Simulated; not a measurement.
# HfTi3O8: the cell at several levels of theory, part 2 of 3

The system is HfTi3O8 built on the rutile host prototype, a generated structure that needn't be the ground state.

Plane waves. The steps go on from the part before.

**3. r2SCAN: cell and atoms**

The cell of step 2 is the starting point.

input.yaml reads:

```yaml
crystal:
  lattice:
    - [3.3357202607, -3.3126249116, 0.0]
    - [3.3357202607, 3.3126249116, 0.0]
    - [0.0, 0.0, 6.0786741275]
  atoms:
    - { symbol: Ti, position: [0.5, 0.5, 0.0] }
    - { symbol: Ti, position: [0.0, 0.0, 0.755543501] }
    - { symbol: O, position: [0.1936761534, 0.1936761534, 0.0] }
    - { symbol: O, position: [0.8063238466, 0.8063238466, 0.0] }
    - { symbol: O, position: [0.6994185429, 0.3005814571, 0.7637706195] }
    - { symbol: O, position: [0.3005814571, 0.6994185429, 0.7637706195] }
    - { symbol: Hf, position: [0.5, 0.5, 0.5] }
    - { symbol: Ti, position: [0.0, 0.0, 0.244456499] }
    - { symbol: O, position: [0.1866817164, 0.1866817164, 0.5] }
    - { symbol: O, position: [0.8133182836, 0.8133182836, 0.5] }
    - { symbol: O, position: [0.6994185429, 0.3005814571, 0.2362293805] }
    - { symbol: O, position: [0.3005814571, 0.6994185429, 0.2362293805] }
kpoints:
  mp_grid: { grid: [6, 6, 4] }
hamiltonian:
  xc: r2scan
scf:
  occupations: { method: fermi_dirac, width: 0.02 }
relax:
  f_tol: 0.005
  cell: {}
output:
  write_density: true
  write_potential: true
  elf: true
  volumetric_format: npy
```

Output:

```text
Engine: dft, x86_64-unknown-linux-gnu
Pseudopotentials: kind: paw
Pseudopotential: Ti, paw, valence charge 12, recommended cutoff 500 eV (meta_gga), Ti.paw
Pseudopotential: O, paw, valence charge 6, recommended cutoff 500 eV (meta_gga), O.paw
Pseudopotential: Hf, paw, valence charge 26, recommended cutoff 500 eV (meta_gga), Hf.paw
Functional definition: r2SCAN
  parameter k0 = 0.174
  parameter k1 = 0.065
  parameter a1 = 4.9479
  exchange = r2scan_x(k0 = k0, k1 = k1, a1 = a1)
  correlation = r2scan_c
Crystal: 12 atoms, lattice volume = 134.339 Å³
Basis set: ecut = 500 eV, 3399 PW (Γ), exchange–correlation on 144×144×180 points (64 copies of the dense FFT grid, shifted against one another)
Bands: 67, of which v1, the nominal top of the filled ones, is band 55 counted from 1 (54 counted from 0)
Symmetry: 8 space group operations
Space group: Cmmm (ITA 65), of the structure as read, at distance tolerance 5.1e-5 Å
k-points: 39 of 144
Non-local potential: Ti, projectors of the file, l = 0: 3, l = 1: 2, l = 2: 3, l = 3: 1
Non-local potential: O, projectors of the file, l = 0: 2, l = 1: 2, l = 2: 1
Non-local potential: Hf, projectors of the file, l = 0: 3, l = 1: 2, l = 2: 2, l = 3: 3
PAW form: soft (Blöchl's): semilocal exchange-correlation on the pseudo side does not see the compensation charge
PAW frozen core: Ti, regenerated for the run's functional (the file was generated under x = pbe(κ = 0.804, μ = 0.2195149727645171), c = pbe(β = 0.06672455060314922))
PAW frozen core: O, regenerated for the run's functional (the file was generated under x = pbe(κ = 0.804, μ = 0.2195149727645171), c = pbe(β = 0.06672455060314922))
PAW frozen core: Hf, regenerated for the run's functional (the file was generated under x = pbe(κ = 0.804, μ = 0.2195149727645171), c = pbe(β = 0.06672455060314922))
PAW one-centre angular grid: Ti, 590 points (default); XC on 160 Gauss nodes
PAW one-centre angular grid: O, 302 points (default); XC on 160 Gauss nodes
PAW one-centre angular grid: Hf, 974 points (default); XC on 160 Gauss nodes
Initial density: superposition of atomic densities (neutral atoms: chi_scale 0, normalization atom), corrected by the library's trained network
Initial wavefunctions: pseudopotential atomic-orbital guess
Functional: x = r2scan, c = r2scan; τ floored in thin density (d = 2e-4 eV/Å³)
SCF iter   1: F=—  HF=-27814.888945 eV  |F-HF|=—  |Δ(HF+E_count)|=         —  Δρ=2.50e-2  dr2=1.03e0  dr2_τ=7.54e-1  ethr=1.77e-3  ⟨swp⟩=5.9  Hψ=8929  notcnv=0
preconditioner: auto → Resta (q_TF=auto, 2.639 Å⁻¹)  ε∞=7.0  [insulator: Δε(μ)=2.849 eV  Ē_g=11.544 eV  σ=0.020 eV  W_gap=1.00  n_scr=36 (ndim 8)  ℏωp=28.3 eV  f_vac=0.041  D(μ)=0.00/eV (n_scr^D=0)  ε∞_Penn≈7.0]
SCF iter   2: F=—  HF=-27814.908642 eV  |F-HF|=—  |Δ(HF+E_count)|=   1.97e-2  Δρ=1.07e-2  dr2=7.56e-2  dr2_τ=4.77e-2  ethr=9.36e-4  ⟨swp⟩=3.9  Hψ=5606  notcnv=0  defer=123
SCF iter   3: F=—  HF=-27814.901230 eV  |F-HF|=—  |Δ(HF+E_count)|=   7.41e-3  Δρ=3.88e-3  dr2=1.22e-2  dr2_τ=1.15e-3  ethr=6.87e-5  ⟨swp⟩=2.0  Hψ=4330  notcnv=0  defer=123
SCF iter   4: F=—  HF=-27814.901456 eV  |F-HF|=—  |Δ(HF+E_count)|=   2.26e-4  Δρ=1.47e-3  dr2=1.80e-3  dr2_τ=4.09e-4  ethr=1.11e-5  ⟨swp⟩=2.0  Hψ=3759  notcnv=0  defer=123
SCF iter   5: F=—  HF=-27814.901568 eV  |F-HF|=—  |Δ(HF+E_count)|=   1.12e-4  Δρ=3.28e-4  dr2=1.59e-4  dr2_τ=2.46e-5  ethr=1.64e-6  ⟨swp⟩=2.0  Hψ=4260  notcnv=0  defer=123
SCF iter   6: F=—  HF=-27814.900878 eV  |F-HF|=—  |Δ(HF+E_count)|=   6.90e-4  Δρ=1.37e-4  dr2=2.90e-5  dr2_τ=2.00e-6  ethr=1.44e-7  ⟨swp⟩=2.0  Hψ=4546  notcnv=0  defer=123
SCF iter   7: F=—  HF=-27814.901406 eV  |F-HF|=—  |Δ(HF+E_count)|=   5.29e-4  Δρ=6.21e-5  dr2=4.88e-6  dr2_τ=7.05e-7  ethr=2.63e-8  ⟨swp⟩=2.0  Hψ=3817  notcnv=0  defer=123
SCF iter   8: F=—  HF=-27814.901406 eV  |F-HF|=—  |Δ(HF+E_count)|=   6.04e-7  Δρ=2.73e-5  dr2=1.14e-6  dr2_τ=1.03e-7  ethr=4.43e-9  ⟨swp⟩=2.0  Hψ=3995  notcnv=0  defer=123
SCF iter   9: F=—  HF=-27814.901406 eV  |F-HF|=—  |Δ(HF+E_count)|=   5.68e-9  Δρ=9.38e-6  dr2=1.48e-7  dr2_τ=1.15e-8  ethr=1.04e-9  ⟨swp⟩=2.0  Hψ=4622  notcnv=0  defer=123
SCF iter  10: F=-27814.901406 eV  HF=-27814.901406 eV  |F-HF|=3.75e-8  |Δ(HF+E_count)|=   2.12e-8  Δρ=4.52e-6  dr2=3.83e-8  dr2_τ=3.83e-9  ethr=9.09e-11  ⟨swp⟩=10.5  Hψ=24656  notcnv=0
SCF 1 converged in 10 iterations: F = -27814.901406 eV  dr2 = 3.83e-8
relax step   1: F+E_penalty+E_count = -27814.90140567 eV  Δ(F+E_penalty+E_count) = +0.000e0 eV  max|allowed force component| = 6.948e-2 eV/Å  Δτ_max = 0.0000 Å  P = -5.195 GPa  Ω = 134.339 Å³  (10 SCF iters, dr2 threshold 1.00e-7 eV, accepted)
[... from here on, the SCF cycles and remarks between the steps are left out ...]
relax step   2: F+E_penalty+E_count = -27814.95165001 eV  Δ(F+E_penalty+E_count) = -5.024e-2 eV  max|allowed force component| = 1.295e-1 eV/Å  Δτ_max = 0.0051 Å  P = -0.604 GPa  Ω = 131.649 Å³  energy of the carried Pulay correction = +1.583e-3 eV  (7 SCF iters, dr2 threshold 1.20e-6 eV, accepted)
relax step   3: F+E_penalty+E_count = -27814.95489938 eV  Δ(F+E_penalty+E_count) = -3.249e-3 eV  max|allowed force component| = 5.368e-2 eV/Å  Δτ_max = 0.0054 Å  P = +0.112 GPa  Ω = 131.186 Å³  energy of the carried Pulay correction = +1.859e-3 eV  (5 SCF iters, dr2 threshold 1.20e-6 eV, accepted)
relax step   4: F+E_penalty+E_count = -27814.95525973 eV  Δ(F+E_penalty+E_count) = -3.603e-4 eV  max|allowed force component| = 2.958e-2 eV/Å  Δτ_max = 0.0009 Å  P = +0.072 GPa  Ω = 131.170 Å³  energy of the carried Pulay correction = +1.868e-3 eV  (4 SCF iters, dr2 threshold 5.70e-7 eV, accepted)
relax step   5: F+E_penalty+E_count = -27814.95537277 eV  Δ(F+E_penalty+E_count) = -1.130e-4 eV  max|allowed force component| = 7.838e-3 eV/Å  Δτ_max = 0.0012 Å  P = +0.009 GPa  Ω = 131.173 Å³  energy of the carried Pulay correction = +1.867e-3 eV  (5 SCF iters, dr2 threshold 7.97e-8 eV, accepted)
relax step   6: F+E_penalty+E_count = -27814.95537961 eV  Δ(F+E_penalty+E_count) = -6.840e-6 eV  max|allowed force component| = 4.462e-3 eV/Å  Δτ_max = 0.0006 Å  P = +0.000 GPa  Ω = 131.172 Å³  energy of the carried Pulay correction = +1.867e-3 eV  (6 SCF iters, dr2 threshold 3.84e-9 eV, accepted)
relax step   7: F+E_penalty+E_count = -27814.95341809 eV  Δ(F+E_penalty+E_count) = +1.962e-3 eV  max|allowed force component| = 4.428e-3 eV/Å  Δτ_max = 0.0000 Å  P = +0.012 GPa  Ω = 131.172 Å³  stress off target by 1.82e-2 GPa  SCF on the basis re-selected at this cell (its energy is not comparable with the rows above)  (6 SCF iters)
basis re-selected at this cell: Δ(F+E_penalty+E_count) = +1.962e-3 eV, ΔP = +0.011 GPa vs the last step (what re-selecting the basis moved, of the pressure what is left beyond the Pulay correction that the steps carried, after the strain that the cell walked since its last selection, with what the two solves' SCF thresholds leave and, on support functions, any second-order correction that the steps lacked; it is no measure of the basis error at this ecutwfc). This SCF's stress stands 1.82e-2 GPa from its target on what of the cell is left free (relax.cell.stress_tol is 5.00e-2 GPa) and its largest allowed force component is 4.43e-3 eV/Å (relax.f_tol is 5.00e-3 eV/Å): within both
SCF converged after 6 iterations
Free energy (F): -27814.953418 eV
Harris-Foulkes:  -27814.953418 eV  (|F-HF|=4.37e-11)
Internal energy: -27814.953418 eV  (E = F + TS)
E sigma→0 (E₀):  -27814.953418 eV
Fermi energy:    10.957063 eV
--- Per-component energies (eV) ---
  E_band       = -771.462323
  E_kinetic    = 2650.329386
  E_local      = -11568.296513  (includes V_loc(G=0)·N_el)
  E_nonlocal   = -864.128044
  E_hartree    = 4929.156779
  E_xc         = -1154.938986
  E_vxc        = -1544.845377  (∫ρ·V_xc dr)
  E_paw        = -11393.418157  (= ΣΔE_a)
  E_vpaw       = 600.847716  (= ΣTr[D̂ρ^β])
  E_aug_tail   = 0.009054  (compensation charges beyond the density's cutoff)
  E_vtau       = 96.307668  (kinetic-family band-sum trace: ∫τ·v_τ [+ j·A + Jᵃ·Aᵃ] dr)
  E_ewald      = -10412.972560
  E_core_change = -0.694377  (= ΣΔE_core)
  E_smearing   = -0.000000  (= −TS)
  E_closure    = 0.000000  (closes the sum)
  Σ components = -27814.953418   (vs F -27814.953418, Δ=0.00e0)
--- Forces (eV/Å), atoms counted from 1 ---
  atom   1  Ti     0.00000000    -0.00000000     0.00000000
  atom   2  Ti    -0.00000000    -0.00000000     0.00442758
  atom   3  O     -0.00155590    -0.00000000     0.00000000
  atom   4  O      0.00155590     0.00000000    -0.00000000
  atom   5  O      0.00000000    -0.00068852     0.00062875
  atom   6  O     -0.00000000     0.00068852     0.00062875
  atom   7  Hf     0.00000000     0.00000000     0.00000000
  atom   8  Ti     0.00000000     0.00000000    -0.00442758
  atom   9  O      0.00277770    -0.00000000    -0.00000000
  atom  10  O     -0.00277770     0.00000000     0.00000000
  atom  11  O      0.00000000    -0.00068852    -0.00062875
  atom  12  O     -0.00000000     0.00068852    -0.00062875
  max |Σ_I F_I| component: 1.73e-18 eV/Å
--- Stress (GPa, compression-positive) ---
        0.011612      -0.000000      -0.000000
       -0.000000       0.005360       0.000000
       -0.000000       0.000000       0.018163
  P = ⅓ Tr σ = 0.0117 GPa (0.117 kbar)
--- Band table (eV; the first three rows and the last of 39) ---
  k-point 0: bands = ["-52.3051", "-49.3917", "-49.3597", "-49.3056", "-24.7871", "-24.6216", "-24.5983", "-24.5687", "-24.5096", "-24.4890", "-24.4214", "-24.4175", "-24.4041", "-20.5453", "-20.4790", "-20.4344", "-9.3316", "-8.3330", "-8.1508", "-7.8817", "-7.8622", "-7.7990", "-7.4789", "-7.3725", "-0.6190", "-0.6158", "-0.6078", "-0.5997", "-0.5934", "-0.5928", "-0.5865", "3.9697", "4.3791", "4.9327", "5.2098", "5.4035", "5.8835", "5.9102", "6.1142", "6.1336", "6.1759", "6.2212", "6.9394", "7.0671", "7.2099", "7.3663", "7.5096", "7.7215", "7.8211", "8.2312", "8.5601", "9.0258", "9.3253", "9.3266", "9.7881", "12.2695", "12.5476", "12.6335", "12.6936", "13.0710", "13.1165", "13.1491", "13.8019", "13.9572", "14.6380", "15.2313", "15.5803"]
[... 3 lines left out ...]
--- Relaxed structure (6 steps of the walk, 6 accepted, 1 SCFs on fresh bases) ---
  F+E_penalty+E_count = -27814.95341809 eV   max|allowed force component| = 4.428e-3 eV/Å   (the final SCF, on the basis selected at the relaxed cell)
  cell:  # Å, volume = 131.1721 Å³
    - [3.3033061213071706, -3.2798872153038436, 2.580028425863766e-18]
    - [3.3033061213071706, 3.2798872153038436, -2.5800284258637697e-18]
    - [-3.214486713310282e-33, -4.73435793638878e-18, 6.053461262928246]
  atoms:
    - { symbol: Ti, position: [0.5, 0.5, 2.3781549501188326e-20] }
    - { symbol: Ti, position: [-3.8167642800375666e-21, 1.465102782484682e-20, 0.755370023854228] }
    - { symbol: O, position: [0.19463270532104662, 0.19463270532104662, 2.3781549501188202e-20] }
    - { symbol: O, position: [0.8053672946789534, 0.8053672946789534, 2.3781549501188446e-20] }
    - { symbol: O, position: [0.6998449041044356, 0.30015509589556466, 0.7634434711811677] }
    - { symbol: O, position: [0.30015509589556466, 0.6998449041044356, 0.7634434711811677] }
    - { symbol: Hf, position: [0.5, 0.5, 0.5] }
    - { symbol: Ti, position: [-2.1487681830870372e-20, 3.2321945375679555e-20, 0.24462997614577195] }
    - { symbol: O, position: [0.18671760412967797, 0.18671760412967797, 0.5] }
    - { symbol: O, position: [0.8132823958703221, 0.8132823958703221, 0.5] }
    - { symbol: O, position: [0.6998449041044356, 0.30015509589556466, 0.2365565288188322] }
    - { symbol: O, position: [0.30015509589556466, 0.6998449041044356, 0.2365565288188322] }
```

Run time: 39 s. Hardware: 1 × NVIDIA H100 80GB HBM3 with 2 threads of AMD EPYC 7R13 (Zen 3), shared host; peak host memory 1.5 GiB.

Ionic steps:

| step | energy change (meV/atom) | largest force (eV/Å) | pressure (GPa) | volume (Å³/atom) |
| --- | --- | --- | --- | --- |
| 1 | 0.0 | 0.0695 | -5.19 | 11.195 |
| 2 | -4.2 | 0.1295 | -0.60 | 10.971 |
| 3 | -4.5 | 0.0537 | 0.11 | 10.932 |
| 4 | -4.5 | 0.0296 | 0.07 | 10.931 |
| 5 | -4.5 | 0.0078 | 0.01 | 10.931 |
| 6 | -4.5 | 0.0045 | 0.00 | 10.931 |
| 7 | -4.3 | 0.0044 | 0.01 | 10.931 |

Step 7 solves the same cell on a plane-wave basis chosen anew, so the energy can jump there without a move.

The table lists every geometry solved, with passes on a fresh basis, whose energies don't compare exactly with the rows above.

|  | before | after | change |
| --- | --- | --- | --- |
| a (Å) | 6.625 | 6.560 | -0.99 % |
| b (Å) | 6.671 | 6.607 | -0.97 % |
| c (Å) | 6.079 | 6.053 | -0.41 % |
| volume (Å³/atom) | 11.195 | 10.931 | -2.36 % |
| shortest distance (Å) | 1.951 | 1.941 | -0.51 % |
| space group | Cmmm | Cmmm | same |

The maps below are laid out on this run's own conventional cell (a, b, c = 6.560, 6.607, 6.053 Å).

Density in a lattice plane of the grid's cell (edges 6.56 and 6.05 Å, at 0.000 of the third edge), which holds Ti and O and Hf.

Ten even steps from ' ' (0.06 e/Å³) to '@' (34.09 e/Å³):
```
                      ..::..                    
                                                
....          ....              ....          ..
::::..      ..::..              ..::..      ..::
::::..      ......              ......      ..::
..                                              
                      ......                    
                    ..==**==..                  
                    ::##@@##::                  
                    ..==**==..                  
                      ......                    
..                                              
::::..      ......              ......      ..::
::::..      ..::..              ..::..      ..::
....          ....              ....          ..
                                                
                      ..::..                    
                    ..::::::..                  
```
Columns run along the first of these edges and rows up along the second, over one cell in 24 and 18 even steps from the bottom left corner. Atoms in the plane (fractional): Ti at (0.50, 1.00), Ti at (1.00, 0.76), O at (0.70, 0.76), O at (0.30, 0.76), Hf at (0.50, 0.50), Ti at (0.00, 0.24), O at (0.70, 0.24), O at (0.30, 0.24).

ELF in the same plane.

Ten even steps from ' ' (0.00) to '@' (0.85):
```
          ..--==::::****==****::::==--..        
--::..  ::**%%@@%%==--++++++--==%%@@%%**::  ..::
**##++..==@@@@%%@@@@++..  ..++@@@@%%@@@@==..++##
  ==##--++@@##--++@@%%==..==%%@@++--##@@++--##==
..==##--==@@%%**##@@%%--  --%%@@##**%%@@==--##==
****==..--%%@@@@@@##--..::..--##@@@@@@%%--..==**
::..    ..==####++::==##%%##==::++####==..    ..
            ......==@@@@@@@@@@==......          
....            ..**@@@@%%@@@@**..            ..
            ......==@@@@@@@@@@==......          
::..    ..==####++::==##%%##==::++####==..    ..
****==..--%%@@@@@@##--..::..--##@@@@@@%%--..==**
..==##--==@@%%**##@@%%--  --%%@@##**%%@@==--##==
  ==##--++@@##--++@@%%==..==%%@@++--##@@++--##==
**##++..==@@@@%%@@@@++..  ..++@@@@%%@@@@==..++##
--::..  ::**%%@@%%==--++++++--==%%@@%%**::  ..::
          ..--==::::****==****::::==--..        
....              --##--  --##--              ..
```
Columns run along the first of these edges and rows up along the second, over one cell in 24 and 18 even steps from the bottom left corner. Atoms in the plane (fractional): Ti at (0.50, 1.00), Ti at (1.00, 0.76), O at (0.70, 0.76), O at (0.30, 0.76), Hf at (0.50, 0.50), Ti at (0.00, 0.24), O at (0.70, 0.24), O at (0.30, 0.24).

Both are smooth fields of the valence electrons: close to the nuclei they are not physical.

Maxima of ELF outside the ion cores: 0.83 in the shell around O, 0.6 Å from O.

[end of part 2 of 3]
